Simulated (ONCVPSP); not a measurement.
**Pseudopotential generation for thorium: ONCV, PBE**

Aim: build the potential from the settings below, then test how well it stands in for the atom: other configurations, scattering, ghost states and the plane-wave cutoff that it needs.

The numbers are computed with ONCVPSP 4.0.1 (PBE, scalar-relativistic, spin-unpolarised reference atom).

### 1 Settings

Typed settings, in words:

```
element                 : thorium (Th, Z = 90)
type                    : optimised norm-conserving Vanderbilt (ONCV)
frozen core             : [Xe] 4f14 5d10 6s2
valence charge          : 10
reference configuration : 6p6 6d2 7s1.5 7p0.5
partial waves           : 7s: rc 3.35 bohr, ncon 4, nbas 8, qcut 1.6 1/bohr, 3 projectors, debl 2.5 Ha; 6p+7p: rc 2.50 bohr, ncon 3, nbas 6, qcut 6.1 1/bohr, 2 projectors; 6d: rc 3.40 bohr, ncon 4, nbas 8, qcut 4.4 1/bohr, 3 projectors, debl 1.1 Ha; f scattering state at 0.04 Ha: rc 3.30 bohr, ncon 5, nbas 8, qcut 3.6 1/bohr, 2 projectors, debl 0.6 Ha
local potential         : polynomial inside 1.70 bohr (lpopt 5, dvloc0 6 Ha)
core correction         : polynomial model core, fcfact 0.35
```

The nodes and maxima of the atom's own shells, from an earlier all-electron run, set the scale for the radii.

All-electron outer shells of the reference configuration (PBE, scalar-relativistic, ld1.x):

| shell | level (eV) | outermost node (bohr) | outermost maximum (bohr) |
| --- | --- | --- | --- |
| 6s | -46.57 | 0.81 | 1.42 |
| 6p | -24.00 | 0.93 | 1.67 |
| 7s | -4.83 | 1.82 | 3.49 |
| 5f | -4.47 | 0.46 | 1.15 |
| 6d | -3.62 | 1.12 | 2.40 |
| 7p | -1.57 | 2.27 | 4.83 |

### 2 Generation

Th.dat reads:

```
# ATOM AND REFERENCE CONFIGURATION
# atsym  z   nc   nv     iexc    psfile
  Th 90.00   14    4        4      upf
#
#   n    l    f
    1    0    2.00
    2    0    2.00
    2    1    6.00
    3    0    2.00
    3    1    6.00
    3    2   10.00
    4    0    2.00
    4    1    6.00
    4    2   10.00
    4    3   14.00
    5    0    2.00
    5    1    6.00
    5    2   10.00
    6    0    2.00
    6    1    6.00
    6    2    2.00
    7    0    1.50
    7    1    0.50
#
# PSEUDOPOTENTIAL AND OPTIMIZATION
# lmax
    3
#
#   l,   rc,      ep,       ncon, nbas, qcut
    0    3.35    0.00    4    8    1.60
    1    2.50    0.00    3    6    6.10
    2    3.40    0.00    4    8    4.40
    3    3.30    0.04    5    8    3.60
#
# LOCAL POTENTIAL
# lloc, lpopt,  rc(5),   dvloc0
    4    5    1.70    6.00
#
# VANDERBILT-KLEINMAN-BYLANDER PROJECTORs
# l, nproj, debl
    0    3    2.50
    1    2    2.20
    2    3    1.10
    3    2    0.60
#
# MODEL CORE CHARGE
# icmod, fcfact, rcfact
    1    0.35    0.00
#
# LOG DERIVATIVE ANALYSIS
# epsh1, epsh2, depsh
   -2.00    5.00    0.02
#
# OUTPUT GRID
# rlmax, drl
    6.00    0.01
#
# TEST CONFIGURATIONS
# ncnf
    4
# nvcnf
#   n    l    f
    4
    6    1    6.00
    6    2    2.00
    7    0    2.00
    7    1    0.00
#
    4
    6    1    6.00
    6    2    2.00
    7    0    1.00
    7    1    0.00
#
    4
    6    1    6.00
    6    2    2.00
    7    0    0.00
    7    1    0.00
#
    4
    6    1    6.00
    6    2    1.00
    7    0    2.00
    7    1    1.00
#
```

Started as:

```console
$ oncvpsp.x < Th.dat > Th.out
```

The output, Th.out (without the consistency checks and plot data):

```text
ONCVPSP  (Optimized Norm-Conservinng Vanderbilt PSeudopotential)
scalar-relativistic version 4.0.1

#   n    l    f        energy (Ha)
    1    0    2.00    -4.0447980E+03
    2    0    2.00    -7.5005284E+02
    2    1    6.00    -6.2733701E+02
    3    0    2.00    -1.8800619E+02
    3    1    6.00    -1.5376164E+02
    3    2   10.00    -1.2313836E+02
    4    0    2.00    -4.7290505E+01
    4    1    6.00    -3.6100056E+01
    4    2   10.00    -2.4524008E+01
    4    3   14.00    -1.2130670E+01
    5    0    2.00    -1.0435068E+01
    5    1    6.00    -7.0283349E+00
    5    2   10.00    -3.3654190E+00
    6    0    2.00    -1.7113353E+00
    6    1    6.00    -8.8196411E-01
    6    2    2.00    -1.3287926E-01
    7    0    1.50    -1.7750690E-01
    7    1    0.50    -5.7711443E-02

Reference configufation results
  iterations    24
  all-electron total energy (Ha)   -2.64475534D+04

Begin loop to  construct optimized pseudo wave functions
and semi-local pseudopoentials for all angular momenta

   Wellstate for l =  0  n = 10
     eigenvalue =   2.3225
     asymptotic potential =   2.8225
     half-point radius =  5.8770

   Wellstate for l =  0  n = 12
     eigenvalue =   4.8225
     asymptotic potential =   5.3225
     half-point radius =  5.9038

Calculating optimized projector #   1

 for l=   0

    Fraction of norm inside rc  0.326137
    Optimizing pswf for qcut=   1.60 a_B^-1,  ecut=   1.28 Ha
    Residual kinetic energy error=  4.07D-03 Ha

    Energy error per electron        Cutoff
         Ha          eV             Ha
         0.01000     0.27211        0.95
         0.00100     0.02721        2.68
         0.00010     0.00272       11.12
         0.00001     0.00027       14.62

Calculating optimized projector #   2

 for l=   0

    Fraction of norm inside rc  0.174893
    Optimizing pswf for qcut=   1.60 a_B^-1,  ecut=   1.28 Ha
    Residual kinetic energy error=  5.50D-01 Ha

    Energy error per electron        Cutoff
         Ha          eV             Ha
         0.01000     0.27211        8.20
         0.00100     0.02721       18.10
         0.00010     0.00272       21.02
         0.00001     0.00027       23.76

Calculating optimized projector #   3

 for l=   0

    Fraction of norm inside rc  0.118859
    Optimizing pswf for qcut=   1.60 a_B^-1,  ecut=   1.28 Ha
    Residual kinetic energy error=  1.01D+00 Ha

    Energy error per electron        Cutoff
         Ha          eV             Ha
         0.01000     0.27211       12.09
         0.00100     0.02721       26.08
         0.00010     0.00272       31.23
         0.00001     0.00027       43.08

Calculating optimized projector #   1

 for l=   1

    Fraction of norm inside rc  0.854264
    Optimizing pswf for qcut=   6.10 a_B^-1,  ecut=  18.58 Ha
    Residual kinetic energy error=  1.59D-07 Ha

    Energy error per electron        Cutoff
         Ha          eV             Ha
         0.01000     0.27211        8.20
         0.00100     0.02721       11.45
         0.00010     0.00272       13.86
         0.00001     0.00027       15.77

Calculating optimized projector #   2

 for l=   1

    Fraction of norm inside rc  0.035342
    Optimizing pswf for qcut=   6.10 a_B^-1,  ecut=  18.58 Ha
    Residual kinetic energy error=  2.66D-08 Ha

    Energy error per electron        Cutoff
         Ha          eV             Ha
         0.01000     0.27211        2.57
         0.00100     0.02721        8.71
         0.00010     0.00272       11.99
         0.00001     0.00027       14.32

   Wellstate for l =  2  n =  8
     eigenvalue =   0.9671
     asymptotic potential =   1.4671
     half-point radius =  6.3531

   Wellstate for l =  2  n =  9
     eigenvalue =   2.0671
     asymptotic potential =   2.5671
     half-point radius =  5.8669

Calculating optimized projector #   1

 for l=   2

    Fraction of norm inside rc  0.667644
    Optimizing pswf for qcut=   4.39 a_B^-1,  ecut=   9.66 Ha
    Residual kinetic energy error=  2.98D-09 Ha

    Energy error per electron        Cutoff
         Ha          eV             Ha
         0.01000     0.27211        3.27
         0.00100     0.02721        4.64
         0.00010     0.00272        5.78
         0.00001     0.00027        6.73

Calculating optimized projector #   2

 for l=   2

    Fraction of norm inside rc  0.212346
    Optimizing pswf for qcut=   4.39 a_B^-1,  ecut=   9.66 Ha
    Residual kinetic energy error=  7.04D-07 Ha

    Energy error per electron        Cutoff
         Ha          eV             Ha
         0.01000     0.27211        3.88
         0.00100     0.02721        5.12
         0.00010     0.00272        6.23
         0.00001     0.00027        7.38

Calculating optimized projector #   3

 for l=   2

    Fraction of norm inside rc  0.227137
    Optimizing pswf for qcut=   4.39 a_B^-1,  ecut=   9.66 Ha
    Residual kinetic energy error=  3.46D-05 Ha

    Energy error per electron        Cutoff
         Ha          eV             Ha
         0.01000     0.27211        4.56
         0.00100     0.02721        5.83
         0.00010     0.00272        7.48
         0.00001     0.00027       13.59

WARNING wellstate: localized bound state found for n= 5 l= 3
WARNING this state with energy -0.16420799
WARNING will be used for the first projector

   Wellstate for l =  3  n =  7
     eigenvalue =   0.4358
     asymptotic potential =   0.9358
     half-point radius = 10.0473

Calculating optimized projector #   1

 for l=   3

    Fraction of norm inside rc  0.962929
    Optimizing pswf for qcut=   3.60 a_B^-1,  ecut=   6.50 Ha
    Residual kinetic energy error=  9.61D-02 Ha

    Energy error per electron        Cutoff
         Ha          eV             Ha
         0.01000     0.27211       19.11
         0.00100     0.02721       23.25
         0.00010     0.00272       26.33
         0.00001     0.00027       32.08

Calculating optimized projector #   2

 for l=   3

    Fraction of norm inside rc  0.121072
    Optimizing pswf for qcut=   3.60 a_B^-1,  ecut=   6.50 Ha
    Residual kinetic energy error=  4.25D-02 Ha

    Energy error per electron        Cutoff
         Ha          eV             Ha
         0.01000     0.27211        8.37
         0.00100     0.02721       21.73
         0.00010     0.00272       28.09
         0.00001     0.00027       31.13

Construct Vanderbilt / Kleinmman-Bylander projectors

B matrix Hermiticity error, ll=   0
   1   2    9.5981E-05
   1   3    1.2716E-04
   2   3   -1.4224E-04

  Orthonormal projector coefficients  6.5551E+00  3.2296E+00  5.8699E-01

B matrix Hermiticity error, ll=   1
   1   2    4.3137E-05

  Orthonormal projector coefficients  2.2590E+00  4.0297E-01

B matrix Hermiticity error, ll=   2
   1   2   -5.8859E-05
   1   3    9.5471E-05
   2   3    6.8322E-05

  Orthonormal projector coefficients  1.4525E+00  6.4069E-01  5.9866E-02

B matrix Hermiticity error, ll=   3
   1   2   -4.2945E-05

  Orthonormal projector coefficients -3.4532E+00 -2.1257E+00

Model core correction analysis
  based on d2Exc/dn_idn_j

d2excae - all-electron derivatives

   -2.108639D-02   -1.050002D-02   -2.580864D-03   -6.780272D-04
   -1.084077D-02   -1.228939D-02   -5.963216D-03   -4.694739D-04
   -3.202584D-03   -7.028115D-03   -5.505521D-03   -5.646675D-04
   -9.965248D-04   -1.410711D-03   -1.287751D-03   -2.145238D-04

d2excps - pseudofunction derivatives with no core correction

   -2.820320D-02   -1.233002D-02   -3.485618D-03   -1.165754D-03
   -1.267960D-02   -1.273278D-02   -6.756416D-03   -5.936744D-04
   -4.123238D-03   -7.848694D-03   -5.683543D-03   -5.582404D-04
   -1.492455D-03   -1.559024D-03   -1.299927D-03   -2.601969D-04

rms 2nd derivative error    1.954157E-03

Polynomial model core charge

d2excps - pseudofunction derivatives with core correction

   -2.050639D-02   -1.070873D-02   -3.293917D-03   -6.575742D-04
   -1.104945D-02   -1.209464D-02   -6.554785D-03   -5.073097D-04
   -3.915655D-03   -7.619639D-03   -5.521620D-03   -5.335409D-04
   -9.760384D-04   -1.448540D-03   -1.256681D-03   -2.131315D-04

rms 2nd derivative error    3.694671E-04

Pseudoatom total energy  -22.953828

Diagnostic tests using Vanderbilt-Kleinman-Bylander pseudopotentials
  1 or more projectors used as specified by nproj input data

   l    rcore       rmatch      e in        delta e   norm test  slope test

   0   3.3514643   3.4532220  -0.1775069  -0.0000002   1.0000132   0.9999754
   0   3.3514643   3.4532220   2.3224931   0.0000296   1.0001175   1.0001175
   0   3.3514643   3.4532220   4.8224931   0.0000458   1.0001845   1.0001845

   1   2.5149625   2.5913223  -0.8819641  -0.0000028   1.0000895   1.0000926
   1   2.5149625   2.5913223  -0.0577114   0.0000011   1.0000376   1.0000276

   2   3.4121533   3.5157537  -0.1328793  -0.0000001   1.0000352   1.0000387
   2   3.4121533   3.5157537   0.9671208   0.0000087   1.0001173   1.0001173
   2   3.4121533   3.5157537   2.0671208   0.0000050   1.0001947   1.0001947

   3   3.3116058   3.4121533  -0.1642080  -0.0000001   1.0001307   1.0001334
   3   3.3116058   3.4121533   0.4357920   0.0000040   1.0000817   1.0000817

 Testing for bound ghosts
   n   l    E NL Schr. Eq   E Basis Diag.   E Cutoff

   1   0       -0.177507       -0.176723     30.87

   2   1       -0.881967       -0.881815     24.62
   3   1       -0.057710       -0.008905     24.62

   3   2       -0.132879       -0.132626     38.07

       3                       -0.164175     35.58  WARNING - GHOST(-)

 Testing for highly-localized positive-energy ghosts
       l    <radius>/rc     E Basis Diag.   E Cutoff

       0        0.259719        2.550727     30.87  WARNING - GHOST(+)

       0        0.999364        6.727832     30.87  WARNING - GHOST(+)

Test configuration 0

   n   l     f        eae           eps        diff
   1   0  2.0000-4044.79796102
   2   0  2.0000 -750.05284016
   2   1  6.0000 -627.33701079
   3   0  2.0000 -188.00619179
   3   1  6.0000 -153.76163773
   3   2 10.0000 -123.13835533
   4   0  2.0000  -47.29050491
   4   1  6.0000  -36.10005613
   4   2 10.0000  -24.52400843
   4   3 14.0000  -12.13067049
   5   0  2.0000  -10.43506791
   5   1  6.0000   -7.02833493
   5   2 10.0000   -3.36541903
   6   0  2.0000   -1.71133529
   6   1  6.0000   -0.88196411   -0.88196695   -2.84D-06
   6   2  2.0000   -0.13287926   -0.13287933   -6.76D-08
   7   0  1.5000   -0.17750690   -0.17750709   -1.94D-07
   7   1  0.5000   -0.05771144   -0.05771035    1.09D-06

    Total energies and differences
      AE_ref= -2.64475534D+04  AE_tst= -2.64475534D+04  dif=  0.00D+00
      PS_ref= -2.29538282D+01  PS_tst= -2.29538282D+01  dif= -3.55D-15
      PSP excitation error=  3.55D-15

Test configuration 1

   n   l     f        eae           eps        diff
   1   0  2.0000-4044.77262417
   2   0  2.0000 -750.02767803
   2   1  6.0000 -627.31186251
   3   0  2.0000 -187.98095649
   3   1  6.0000 -153.73640366
   3   2 10.0000 -123.11313546
   4   0  2.0000  -47.26523905
   4   1  6.0000  -36.07479556
   4   2 10.0000  -24.49875477
   4   3 14.0000  -12.10541337
   5   0  2.0000  -10.40984848
   5   1  6.0000   -7.00316370
   5   2 10.0000   -3.34035729
   6   0  2.0000   -1.68632397
   6   1  6.0000   -0.85732192   -0.85857421   -1.25D-03
   6   2  2.0000   -0.11335384   -0.11356052   -2.07D-04
   7   0  2.0000   -0.16218863   -0.16205756    1.31D-04

    Total energies and differences
      AE_ref= -2.64475534D+04  AE_tst= -2.64476124D+04  dif= -5.90D-02
      PS_ref= -2.29538282D+01  PS_tst= -2.30127789D+01  dif= -5.90D-02
      PSP excitation error= -3.06D-05

Test configuration 2

   n   l     f        eae           eps        diff
   1   0  2.0000-4044.99569928
   2   0  2.0000 -750.24990932
   2   1  6.0000 -627.53409367
   3   0  2.0000 -188.20326406
   3   1  6.0000 -153.95871245
   3   2 10.0000 -123.33538833
   4   0  2.0000  -47.48758029
   4   1  6.0000  -36.29712088
   4   2 10.0000  -24.72105351
   4   3 14.0000  -12.32771647
   5   0  2.0000  -10.63197385
   5   1  6.0000   -7.22516764
   5   2 10.0000   -3.56201572
   6   0  2.0000   -1.90733958
   6   1  6.0000   -1.07788458   -1.07693607    9.49D-04
   6   2  2.0000   -0.31794368   -0.31766413    2.80D-04
   7   0  1.0000   -0.34753966   -0.34768581   -1.46D-04

    Total energies and differences
      AE_ref= -2.64475534D+04  AE_tst= -2.64473593D+04  dif=  1.94D-01
      PS_ref= -2.29538282D+01  PS_tst= -2.27596304D+01  dif=  1.94D-01
      PSP excitation error= -1.08D-04

Test configuration 3

   n   l     f        eae           eps        diff
   1   0  2.0000-4045.25366656
   2   0  2.0000 -750.50681002
   2   1  6.0000 -627.79098846
   3   0  2.0000 -188.46018540
   3   1  6.0000 -154.21563114
   3   2 10.0000 -123.59225169
   4   0  2.0000  -47.74443584
   4   1  6.0000  -36.55393882
   4   2 10.0000  -24.97782733
   4   3 14.0000  -12.58449055
   5   0  2.0000  -10.88823896
   5   1  6.0000   -7.48116931
   5   2 10.0000   -3.81739621
   6   0  2.0000   -2.16075220
   6   1  6.0000   -1.32890912   -1.32506280    3.85D-03
   6   2  2.0000   -0.54738797   -0.54642334    9.65D-04

    Total energies and differences
      AE_ref= -2.64475534D+04  AE_tst= -2.64469116D+04  dif=  6.42D-01
      PS_ref= -2.29538282D+01  PS_tst= -2.23113916D+01  dif=  6.42D-01
      PSP excitation error= -6.26D-04

Test configuration 4

   n   l     f        eae           eps        diff
   1   0  2.0000-4044.86717204
   2   0  2.0000 -750.12424270
   2   1  6.0000 -627.40836554
   3   0  2.0000 -188.07724393
   3   1  6.0000 -153.83266904
   3   2 10.0000 -123.20958044
   4   0  2.0000  -47.36113432
   4   1  6.0000  -36.17066053
   4   2 10.0000  -24.59464074
   4   3 14.0000  -12.20127702
   5   0  2.0000  -10.50509999
   5   1  6.0000   -7.09822672
   5   2 10.0000   -3.43540822
   6   0  2.0000   -1.77921479
   6   1  6.0000   -0.94390487   -0.94617847   -2.27D-03
   6   2  1.0000   -0.17489893   -0.17583040   -9.31D-04
   7   0  2.0000   -0.20707607   -0.20656445    5.12D-04
   7   1  1.0000   -0.07520463   -0.07526050   -5.59D-05

    Total energies and differences
      AE_ref= -2.64475534D+04  AE_tst= -2.64475288D+04  dif=  2.45D-02
      PS_ref= -2.29538282D+01  PS_tst= -2.29289063D+01  dif=  2.49D-02
      PSP excitation error= -3.89D-04
```

Run time: 7.1 s. Hardware: 1 thread, shared host.

The projector energies used in the f channel were -0.164, 0.436 Ha; the program set a typed value aside.

Partial waves on a coarse radial grid (AE all-electron, PS pseudo):

```csv
r (bohr),6p AE,6p PS,6d AE,6d PS
0.170,-0.0226,0.0084,0.0270,0.0012
0.340,0.2114,0.0378,0.1429,0.0094
0.510,-0.3303,0.0977,-0.1329,0.0303
0.680,-0.4457,0.1953,-0.2859,0.0672
0.850,-0.1685,0.3285,-0.2495,0.1206
1.020,0.2125,0.4825,-0.1069,0.1879
1.190,0.5325,0.6334,0.0672,0.2644
1.360,0.7419,0.7561,0.2313,0.3441
1.530,0.8468,0.8324,0.3678,0.4207
1.700,0.8709,0.8561,0.4720,0.4885
1.870,0.8401,0.8323,0.5453,0.5437
2.040,0.7765,0.7741,0.5920,0.5840
2.210,0.6963,0.6960,0.6173,0.6091
2.380,0.6109,0.6109,0.6260,0.6200
2.550,0.5273,0.5273,0.6225,0.6189
2.720,0.4495,0.4495,0.6101,0.6084
2.890,0.3796,0.3796,0.5915,0.5909
3.060,0.3182,0.3181,0.5689,0.5687
3.230,0.2651,0.2651,0.5436,0.5435
3.400,0.2198,0.2198,0.5167,0.5167
3.570,0.1816,0.1815,0.4892,0.4892
3.740,0.1494,0.1494,0.4615,0.4614
3.910,0.1227,0.1227,0.4340,0.4340
4.080,0.1004,0.1004,0.4071,0.4070
4.250,0.0820,0.0820,0.3809,0.3809
4.420,0.0669,0.0669,0.3557,0.3557
```

Densities times 4π (e/bohr³); a dash where the program caps the true core:

```csv
r (bohr),pseudo valence,true core,model core
0.170,0.01797,–,12.39
0.510,0.2323,–,11.63
0.850,0.9485,–,8.834
1.190,1.82,8.161,4.819
1.530,1.953,1.814,1.732
1.870,1.386,0.4668,0.4668
2.210,0.7817,0.1258,0.1258
2.550,0.4197,0.03391,0.03391
2.890,0.2394,0.009052,0.009052
3.230,0.1485,0.0024,0.0024
3.570,0.09819,0.0006342,0.0006342
3.910,0.06742,0.0001672,0.0001672
4.250,0.0471,4.403e-05,4.403e-05
```

### 3 Transferability, from the output's test configurations

Excitation and ionisation energies from 6p6 6d2 7s1.5 7p0.5, with the error of the potential.

```csv
valence configuration,charge,ΔE all-electron (eV),error AE − PS (meV)
6p6 6d2 7s2 7p0,0,-1.605,-0.8
6p6 6d2 7s1 7p0,+1,5.281,-2.9
6p6 6d2 7s0 7p0,+2,17.465,-17
6p6 6d1 7s2 7p1,0,0.668,-11
```

### 4 Scattering by logarithmic derivatives

Taken from the files of the generation run. The phase is arctan(r·R′/R) of the radial function R, unwrapped, with energies in Ha. A pole is an energy at which the radial function vanishes at the test radius. The pseudo phase is shifted by a multiple of π to meet the all-electron one at the reference energy. Levels narrower than the energy grid can be missing from the poles. The last column is the largest difference on the grid between −0.5 and +0.5 Ha.

| channel | radius (bohr) | reference (Ha) | poles AE | poles PS | window around the reference with phases within 0.05 rad (Ha) | largest difference near zero (rad) |
| --- | --- | --- | --- | --- | --- | --- |
| s | 3.39 | -0.18 | -1.70, 0.72, 3.84 | 0.71, 3.83 | above -1.6 | 0.006 |
| p | 2.55 | -0.06 | -0.46, 4.00 | -0.46, 3.78 | below 4.6 | 0.000 |
| d | 3.45 | -0.13 | 0.16, 2.37 | 0.16, 2.37 | below 3.7 | 0.000 |
| f | 3.35 | -0.16 | -0.12, 1.51, 4.17 | -0.12, 1.50 | below 2.3 | 0.001 |

Phases (rad) along the scan:

```
E (Ha)    s AE    s PS    d AE    d PS
 -1.98   1.351  -1.768   1.391   1.391
 -1.62  -1.741  -1.801   1.366   1.365
 -1.26  -1.839  -1.855   1.325   1.325
 -0.90  -1.954  -1.965   1.246   1.246
 -0.54  -2.300  -2.310   0.997   0.997
 -0.18  -3.829  -3.829  -0.932  -0.932
  0.18  -4.492  -4.494  -1.584  -1.584
  0.54  -4.661  -4.665  -1.818  -1.818
  0.90  -4.755  -4.761  -2.569  -2.568
  1.26  -4.850  -4.857  -4.281  -4.281
  1.62  -5.036  -5.048  -4.553  -4.553
  1.98  -6.165  -6.196  -4.649  -4.649
  2.34  -7.501  -7.501  -4.708  -4.708
  2.70  -7.697  -7.694  -4.760  -4.760
  3.06  -7.772  -7.771  -4.826  -4.826
  3.42  -7.816  -7.816  -4.967  -4.972
  3.78  -7.849  -7.849  -5.941  -6.076
  4.14  -7.880  -7.880  -7.530  -7.560
  4.50  -7.913  -7.914  -7.712  -7.726
  4.86  -7.961  -7.961  -7.777  -7.790
```

### 5 Plane-wave cutoff and ghosts

Read off the output, the cutoffs (Ha) at which the residual kinetic energy of the hardest occupied pseudo-wave falls to 1 and 0.1 mHa per electron: 11 Ha and 14 Ha.

The program's own ghost test: no bound ghost flagged but for a GHOST(-) flag that falls on a real empty level of the atom; GHOST(+) flagged for s at 69.4 eV, s at 183.1 eV.

Cutoff (Ha) at which the first wave of each channel reaches a given error (Ha per electron):

```csv
error,s,p,d,f
1.0e-02,0.9,8.2,3.3,19.1
3.2e-03,1.5,10.0,3.9,21.6
1.0e-03,2.7,11.4,4.6,23.3
3.2e-04,6.2,12.8,5.2,24.9
1.0e-04,11.1,13.9,5.8,26.3
3.2e-05,13.3,15.0,6.3,27.8
1.0e-05,14.6,15.8,6.7,32.1
```

### 6 Summary of results

| quantity | value |
| --- | --- |
| cutoffs for 1 and 0.1 mHa per electron, occupied waves | 11 Ha and 14 Ha |
| bound ghosts | none found |
| GHOST(+) flags | s at 69 eV, s at 183 eV |
| largest test error (AE − PS) | -17 meV, for 6p6 6d2 7s0 7p0 |
| largest phase difference near zero energy, channels read | 0.006 rad |
| rms error of d²Exc/dn², without and with the model core | 1.95 and 0.37 mHa |
| projector energies reset by the program | f: -0.164, 0.436 Ha |

The worst unpolarised test, 6p6 6d2 7s0 7p0, is off by 17 meV on 17.5 eV; by total energies transferability rates as good. It counts as soft on the atom at that tolerance, with 11 Ha needed at the looser tolerance. At the looser tolerance the 6p wave is the slowest; 7p needs 9 Ha. That counts occupied waves only; other projectors can need more. It is free of bound ghosts as far as tested. Near zero energy the phases of the channels with partial waves agree within 0.006 rad. The program also flags highly localised states, GHOST(+) (s). These are tests on the free atom; a crystal test is still owed.
